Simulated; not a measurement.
**SrCoW3 (element-swapped structure): how the settings move a single-point run**

Aim: see which settings change the result for SrCoW3 (element-swapped structure), by how much, and at what cost.

Method: reference: DFT PBE, plane waves, PAW, scalar-relativistic, no spin polarisation.

### Step 1. The system as given

Symmetry: I4mm, No. 107, tetragonal system. The conventional cell has a = 4.364 Å, b = 4.364 Å, c = 10.018 Å, α = 90.00°, β = 90.00°, γ = 90.00°. W (site symmetry 2mm) is surrounded by 2 Co at 2.36 Å. W (site symmetry 4mm) is surrounded by 1 Co at 2.30 Å. Co (site symmetry 4mm) is surrounded by 5 W at 2.30 to 2.36 Å. Sr (site symmetry 4mm) has 12 W at 3.17 to 3.32 Å and 5 Co at 3.42 to 3.47 Å as nearest neighbours.

As a file:

```cif
data_structure
_symmetry_space_group_name_H-M 'I4mm'
_symmetry_Int_Tables_number 107
_cell_length_a 4.3644
_cell_length_b 4.3644
_cell_length_c 10.0178
_cell_angle_alpha 90.000
_cell_angle_beta 90.000
_cell_angle_gamma 90.000
_cell_volume 190.82
loop_
_atom_site_label
_atom_site_type_symbol
_atom_site_symmetry_multiplicity
_atom_site_Wyckoff_symbol
_atom_site_fract_x
_atom_site_fract_y
_atom_site_fract_z
_atom_site_occupancy
W1 W 4 b 0.00000 0.50000 0.25000 1
W2 W 2 a 0.50000 0.50000 0.07100 1
Co1 Co 2 a 0.00000 0.00000 0.34100 1
Sr1 Sr 2 a 0.00000 0.00000 0.00000 1
```

### Step 2. Baseline

Contents of input.yaml:

```yaml
crystal:
  lattice:
    - [0.0, 4.364365, 0.0]
    - [4.364365, 0.0, 0.0]
    - [2.182183, 2.182183, -5.008892]
  atoms:
    - { symbol: W, position: [0.75, 0.25, 0.5] }
    - { symbol: W, position: [0.25, 0.75, 0.5] }
    - { symbol: W, position: [0.429, 0.429, 0.142] }
    - { symbol: Co, position: [0.659, 0.659, 0.682] }
    - { symbol: Sr, position: [0.0, 0.0, 0.0] }
  symmetry: { tolerance: 0.0003 }
kpoints:
  mp_grid: { grid: [5, 5, 5], shift: [0, 0, 0] }
magnetization:
  spin_polarized: false
scf:
  occupations: { method: fermi_dirac }
hamiltonian:
  pseudopotentials: { kind: paw }
  xc: pbe
basis:
  ecutwfc: 420
output:
  forces: true
  stress: true
  eigenvalues: true
```

On the command line:

```
$ dft run input.yaml --threads 1 --pin off --max-ram 2560MiB --backend cpu --events-out ev --progress --plain --runs-dir out
```

The log of the run, cut to the lines that bear on the results:

```text
Warning: RAYON_NUM_THREADS=1 ignored (pool sized by the plan → 1); use --threads N
[...]
Pseudopotentials: kind: paw
Pseudopotential: W, paw, valence charge 14, recommended cutoff 420 eV (normal), W.paw
Pseudopotential: Co, paw, valence charge 17, recommended cutoff 420 eV (normal), Co.paw
Pseudopotential: Sr, paw, valence charge 10, recommended cutoff 420 eV (normal), Sr.paw
Functional definition: PBE
[...]
Crystal: 5 atoms, lattice volume = 95.408 Å³
Basis set: ecut = 420 eV, 1881 PW (Γ), exchange–correlation on 60×60×80 points (8 copies of the dense FFT grid, shifted against one another)
Bands: 42, of which v1, the nominal top of the filled ones, is band 35 counted from 1 (34 counted from 0)
Symmetry: 8 space group operations
Space group: I4mm (ITA 107), of the structure as read, at distance tolerance 1.4e-3 Å
k-points: 18 of 125 (time reversal used)
[...]
SCF iter   1: F=—  HF=-39821.240928 eV  |F-HF|=—  |Δ(HF+E_count)|=         —  Δρ=1.40e-2  dr2=1.32e-1  ethr=1.77e-3  ⟨swp⟩=6.2  Hψ=3041  notcnv=0
[...]
SCF iter   8: F=-39821.227762 eV  HF=-39821.227762 eV  |F-HF|=2.27e-8  |Δ(HF+E_count)|=   4.99e-8  Δρ=6.43e-6  dr2=4.91e-8  ethr=1.45e-10  ⟨swp⟩=6.3  Hψ=3253  notcnv=0
[...]
SCF converged after 8 iterations
Free energy (F): -39821.227762 eV
[...]
E sigma→0 (E₀):  -39821.162230 eV
Entropy (-TS):   -0.131064 eV (-26.213 meV/atom)
Fermi energy:    15.844043 eV
[...]
--- Forces (eV/Å), atoms counted from 1 ---
  atom   1  W     -0.00000012    -0.00000012     2.43707943
  atom   2  W     -0.00000012    -0.00000012     2.43707943
  atom   3  W      0.00000024     0.00000024    -4.71358530
  atom   4  Co     0.00000003     0.00000003    -0.68986864
  atom   5  Sr    -0.00000003    -0.00000003     0.52935636
[...]
--- Stress (GPa, compression-positive) ---
        0.561317       0.000000      -0.000000
        0.000000       0.561317      -0.000000
       -0.000000      -0.000000       2.070199
  P = ⅓ Tr σ = 1.0643 GPa (10.643 kbar)
--- Band table (eV; the first three rows and the last of 18) ---
[...]
```

It took 7.9 s on 1 thread of Arm Neoverse V1, shared host; peak memory 0.35 GiB.

### Step 3. Changed: symmetry.detect false, tolerance left out

input.yaml, as its differences from that of step 2:

```diff
@@ -11,3 +11,3 @@
     - { symbol: Sr, position: [0.0, 0.0, 0.0] }
-  symmetry: { tolerance: 0.0003 }
+  symmetry: { detect: false }
 kpoints:
@@ -27 +27,5 @@
   eigenvalues: true
+  write_density: true
+  write_potential: true
+  elf: true
+  volumetric_format: npy
```

On the command line:

```
$ dft run input.yaml --threads 1 --pin off --max-ram 2560MiB --backend cpu --events-out ev --progress --plain --runs-dir out
```

The log of the run, cut to the lines that bear on the results:

```text
Warning: RAYON_NUM_THREADS=1 ignored (pool sized by the plan → 1); use --threads N
[...]
[... 5 set-up lines as earlier in the session ...]
[...]
Crystal: 5 atoms, lattice volume = 95.408 Å³
Basis set: ecut = 420 eV, 1881 PW (Γ), exchange–correlation on 60×60×80 points (8 copies of the dense FFT grid, shifted against one another)
Bands: 42, of which v1, the nominal top of the filled ones, is band 35 counted from 1 (34 counted from 0)
Symmetry: 1 space group operations
k-points: 63 of 125 (time reversal used)
[...]
SCF iter   1: F=—  HF=-39821.241045 eV  |F-HF|=—  |Δ(HF+E_count)|=         —  Δρ=1.40e-2  dr2=1.31e-1  ethr=1.77e-3  ⟨swp⟩=6.3  Hψ=10636  notcnv=0
[...]
SCF iter   8: F=-39821.227762 eV  HF=-39821.227762 eV  |F-HF|=2.39e-8  |Δ(HF+E_count)|=   5.16e-8  Δρ=6.57e-6  dr2=5.08e-8  ethr=1.45e-10  ⟨swp⟩=10.4  Hψ=19732  notcnv=0
[...]
SCF converged after 8 iterations
Free energy (F): -39821.227762 eV
[...]
E sigma→0 (E₀):  -39821.162230 eV
Entropy (-TS):   -0.131064 eV (-26.213 meV/atom)
Fermi energy:    15.844042 eV
[...]
--- Forces (eV/Å), atoms counted from 1 ---
  atom   1  W      0.00000050     0.00000006     2.43707739
  atom   2  W      0.00000015     0.00000053     2.43707753
  atom   3  W      0.00000001     0.00000010    -4.71358442
  atom   4  Co    -0.00000078    -0.00000093    -0.68986786
  atom   5  Sr     0.00000027     0.00000046     0.52935922
[...]
--- Stress (GPa, compression-positive) ---
        0.561316      -0.000000       0.000005
       -0.000000       0.561316       0.000005
        0.000005       0.000005       2.070192
  P = ⅓ Tr σ = 1.0643 GPa (10.643 kbar)
--- Band table (eV; the first three rows and the last of 63) ---
[...]
```

Wall time 37 s (1 thread of Arm Neoverse V1, shared host); peak memory 0.44 GiB.

Energy and cycle count are those of the reference, so the change (use of symmetry) left the result and the number of cycles as they were.

### Step 4. Changing settings: lower_state_search light, eigensolver.kind davidson

input.yaml, as its differences from that of step 2:

```diff
@@ -18,2 +18,4 @@
   occupations: { method: fermi_dirac }
+  lower_state_search: light
+  eigensolver: { kind: davidson }
 hamiltonian:
@@ -27 +29,5 @@
   eigenvalues: true
+  write_density: true
+  write_potential: true
+  elf: true
+  volumetric_format: npy
```

On the command line:

```
$ dft run input.yaml --threads 1 --pin off --max-ram 2560MiB --backend cpu --events-out ev --progress --plain --runs-dir out
```

The log of the run, cut to the lines that bear on the results:

```text
Warning: RAYON_NUM_THREADS=1 ignored (pool sized by the plan → 1); use --threads N
[...]
[... 5 set-up lines as earlier in the session ...]
[...]
Crystal: 5 atoms, lattice volume = 95.408 Å³
Basis set: ecut = 420 eV, 1881 PW (Γ), exchange–correlation on 60×60×80 points (8 copies of the dense FFT grid, shifted against one another)
Bands: 42, of which v1, the nominal top of the filled ones, is band 35 counted from 1 (34 counted from 0)
[... 2 set-up lines as earlier in the session ...]
k-points: 18 of 125 (time reversal used)
[...]
SCF iter   1: F=—  HF=-39821.244014 eV  |F-HF|=—  |Δ(HF+E_count)|=         —  Δρ=1.49e-2  dr2=1.55e-1  ethr=1.77e-3  ⟨swp⟩=6.2  Hψ=3233  notcnv=0
[...]
SCF iter   9: F=-39821.227762 eV  HF=-39821.227762 eV  |F-HF|=5.01e-9  |Δ(HF+E_count)|=   1.89e-8  Δρ=2.64e-6  dr2=7.69e-9  ethr=3.72e-10  ⟨swp⟩=2.0  Hψ=1413  notcnv=0
[...]
SCF converged after 9 iterations
Free energy (F): -39821.227762 eV
[...]
E sigma→0 (E₀):  -39821.162229 eV
Entropy (-TS):   -0.131065 eV (-26.213 meV/atom)
Fermi energy:    15.844037 eV
[...]
--- Forces (eV/Å), atoms counted from 1 ---
  atom   1  W     -0.00000012    -0.00000012     2.43705749
  atom   2  W     -0.00000012    -0.00000012     2.43705749
  atom   3  W      0.00000024     0.00000024    -4.71364601
  atom   4  Co     0.00000003     0.00000003    -0.68977024
  atom   5  Sr    -0.00000003    -0.00000003     0.52931834
[...]
--- Stress (GPa, compression-positive) ---
        0.561290       0.000000      -0.000000
        0.000000       0.561290      -0.000000
       -0.000000      -0.000000       2.069798
  P = ⅓ Tr σ = 1.0641 GPa (10.641 kbar)
--- Band table (eV; the first three rows and the last of 18) ---
[...]
```

Run time: 16 s. Hardware: 1 thread of Arm Neoverse V1, shared host; peak memory 0.35 GiB.

The changed input (search for lower states and solver) leaves the energy the same to the digits printed.

### Step 5. Changed: mp_grid.grid [4, 4, 4]

input.yaml, as its differences from that of step 2:

```diff
@@ -13,3 +13,3 @@
 kpoints:
-  mp_grid: { grid: [5, 5, 5], shift: [0, 0, 0] }
+  mp_grid: { grid: [4, 4, 4], shift: [0, 0, 0] }
 magnetization:
```

On the command line:

```
$ dft run input.yaml --threads 1 --pin off --max-ram 2560MiB --backend cpu --events-out ev --progress --plain --runs-dir out
```

The log of the run, cut to the lines that bear on the results:

```text
Warning: RAYON_NUM_THREADS=1 ignored (pool sized by the plan → 1); use --threads N
[...]
[... 5 set-up lines as earlier in the session ...]
[...]
Crystal: 5 atoms, lattice volume = 95.408 Å³
Basis set: ecut = 420 eV, 1881 PW (Γ), exchange–correlation on 60×60×80 points (8 copies of the dense FFT grid, shifted against one another)
Bands: 42, of which v1, the nominal top of the filled ones, is band 35 counted from 1 (34 counted from 0)
[... 2 set-up lines as earlier in the session ...]
k-points: 13 of 64 (time reversal used)
[...]
SCF iter   1: F=—  HF=-39821.235060 eV  |F-HF|=—  |Δ(HF+E_count)|=         —  Δρ=1.31e-2  dr2=1.13e-1  ethr=1.77e-3  ⟨swp⟩=6.3  Hψ=2204  notcnv=0
[...]
SCF iter   8: F=-39821.224416 eV  HF=-39821.224416 eV  |F-HF|=1.35e-8  |Δ(HF+E_count)|=   2.80e-8  Δρ=4.38e-6  dr2=2.89e-8  ethr=1.45e-10  ⟨swp⟩=6.7  Hψ=2449  notcnv=0
[...]
SCF converged after 8 iterations
Free energy (F): -39821.224416 eV
[...]
E sigma→0 (E₀):  -39821.155993 eV
Entropy (-TS):   -0.136846 eV (-27.369 meV/atom)
Fermi energy:    15.873832 eV
[...]
--- Forces (eV/Å), atoms counted from 1 ---
  atom   1  W     -0.00000012    -0.00000012     2.41721995
  atom   2  W     -0.00000012    -0.00000012     2.41721995
  atom   3  W      0.00000024     0.00000024    -4.79310521
  atom   4  Co     0.00000003     0.00000003    -0.56694743
  atom   5  Sr    -0.00000003    -0.00000003     0.52565735
[...]
--- Stress (GPa, compression-positive) ---
        0.819867       0.000000      -0.000000
        0.000000       0.819867      -0.000000
       -0.000000      -0.000000       1.680474
  P = ⅓ Tr σ = 1.1067 GPa (11.067 kbar)
--- Band table (eV; the first three rows and the last of 13) ---
[...]
```

Run time: 5.3 s. Hardware: 1 thread of Arm Neoverse V1, shared host; peak memory 0.33 GiB.

Changing the k-point mesh moves the energy by +0.7 meV/atom, and the largest force goes from 4.71 to 4.79 eV/Å. Sampling errors of the energy have no fixed sign. Cost: 5.3 s against 7.9 s.

### Step 6. Changed: symmetry.detect false, scf.algorithm direct_min, tolerance left out

input.yaml, as its differences from that of step 2:

```diff
@@ -11,3 +11,3 @@
     - { symbol: Sr, position: [0.0, 0.0, 0.0] }
-  symmetry: { tolerance: 0.0003 }
+  symmetry: { detect: false }
 kpoints:
@@ -18,2 +18,3 @@
   occupations: { method: fermi_dirac }
+  algorithm: direct_min
 hamiltonian:
```

On the command line:

```
$ dft run input.yaml --threads 1 --pin off --max-ram 2560MiB --backend cpu --events-out ev --progress --plain --runs-dir out
```

The log of the run, cut to the lines that bear on the results:

```text
Warning: RAYON_NUM_THREADS=1 ignored (pool sized by the plan → 1); use --threads N
[...]
[... 5 set-up lines as earlier in the session ...]
[...]
Crystal: 5 atoms, lattice volume = 95.408 Å³
Basis set: ecut = 420 eV, 1881 PW (Γ), exchange–correlation on 60×60×80 points (8 copies of the dense FFT grid, shifted against one another)
Bands: 42, of which v1, the nominal top of the filled ones, is band 35 counted from 1 (34 counted from 0)
[... 1 set-up line as earlier in the session ...]
k-points: 63 of 125 (time reversal used)
[...]
SCF converged after 7 iterations
Stability not checked: this state was not tested for a lower state beside it, because a direct minimisation reached the state, and no test of it is asked (direct_minimisation; see scf.lower_state_search)
Free energy (F): -39821.227762 eV
[...]
E sigma→0 (E₀):  -39821.162229 eV
Entropy (-TS):   -0.131066 eV (-26.213 meV/atom)
Fermi energy:    15.844037 eV
[...]
--- Forces (eV/Å), atoms counted from 1 ---
  atom   1  W      0.00000044     0.00000013     2.43703135
  atom   2  W      0.00000020     0.00000033     2.43705721
  atom   3  W     -0.00000002     0.00000010    -4.71366745
  atom   4  Co    -0.00000092    -0.00000073    -0.68972006
  atom   5  Sr     0.00000046     0.00000019     0.52934811
[...]
--- Stress (GPa, compression-positive) ---
        0.561243      -0.000000       0.000005
        0.000000       0.561343       0.000005
        0.000005       0.000005       2.069597
  P = ⅓ Tr σ = 1.0641 GPa (10.641 kbar)
--- Band table (eV; the first three rows and the last of 63) ---
[...]
```

It took 1.9 min on 1 thread of Arm Neoverse V1, shared host; peak memory 0.77 GiB.

The changed use of symmetry and solver doesn't alter the result here (within 0.5 meV/atom). Cost: 7 SCF cycles against 8, 1.9 min against 7.9 s.

### Step 7. All runs together

| run | ending | energy change | pressure (GPa) | gap (eV) | force (eV/Å) | cycles | time |
| --- | --- | --- | --- | --- | --- | --- | --- |
| reference | converged | 0 | 1.1 | 0.00 | 4.71 | 8 | 7.9 s |
| 1: symmetry.detect false, tolerance left out | converged | 0.0 meV/atom | 1.1 | 0.00 | 4.71 | 8 | 37 s |
| 2: lower_state_search light, eigensolver.kind davidson | converged | 0.0 meV/atom | 1.1 | 0.00 | 4.71 | 9 | 16 s |
| 3: mp_grid.grid [4, 4, 4] | converged | +0.7 meV/atom | 1.1 | 0.00 | 4.79 | 8 | 5.3 s |
| 4: symmetry.detect false, scf.algorithm direct_min, tolerance left out | converged | 0.0 meV/atom | 1.1 | 0.00 | 4.71 | 7 | 1.9 min |

Times don't compare one to one where runs were asked for different outputs or read a saved state (see the inputs); cycles may leave out searches for a lower state.

Residual by cycle in the longest SCF loop of each run; runs are numbered as in the table. The quantity is the density residual dr2, in eV.

| cycle | reference | run 1 | run 2 | run 3 | run 4 |
| --- | --- | --- | --- | --- | --- |
| 1 | 0.132 | 0.131 | 0.155 | 0.113 | 0.155 |
| 2 | 0.0265 | 0.0266 | 0.0276 | 0.0232 | 0.0122 |
| 3 | 0.00101 | 0.001 | 0.00118 | 9.3e-4 | 1.7e-4 |
| 4 | 1.7e-4 | 1.7e-4 | 3.6e-4 | 1.4e-4 | 9.1e-6 |
| 5 | 1.2e-5 | 1.2e-5 | 1.3e-5 | 1.6e-5 | 1.5e-6 |
| 6 | 4.8e-6 | 4.8e-6 | 1.0e-5 | 4.4e-6 | 1.1e-7 |
| 7 | 3.1e-7 | 3.2e-7 | 4.9e-7 | 3.1e-7 | 1.6e-8 |
| 8 | 4.9e-8 | 5.1e-8 | 2.6e-7 | 2.9e-8 | - |
| 9 | - | - | 7.7e-9 | - | - |

Of the converged runs whose energies compare with the reference's, «mp_grid.grid [4, 4, 4]» moves the energy most (+0.7 meV/atom). The reference has no spin polarisation; with Co and W present, a magnetic state may lie lower.

Caveats on the reference run: the cell is far from equilibrium (forces up to 4.7 eV/Å), so its values aren't those of the relaxed material; the structure is made up and not relaxed.
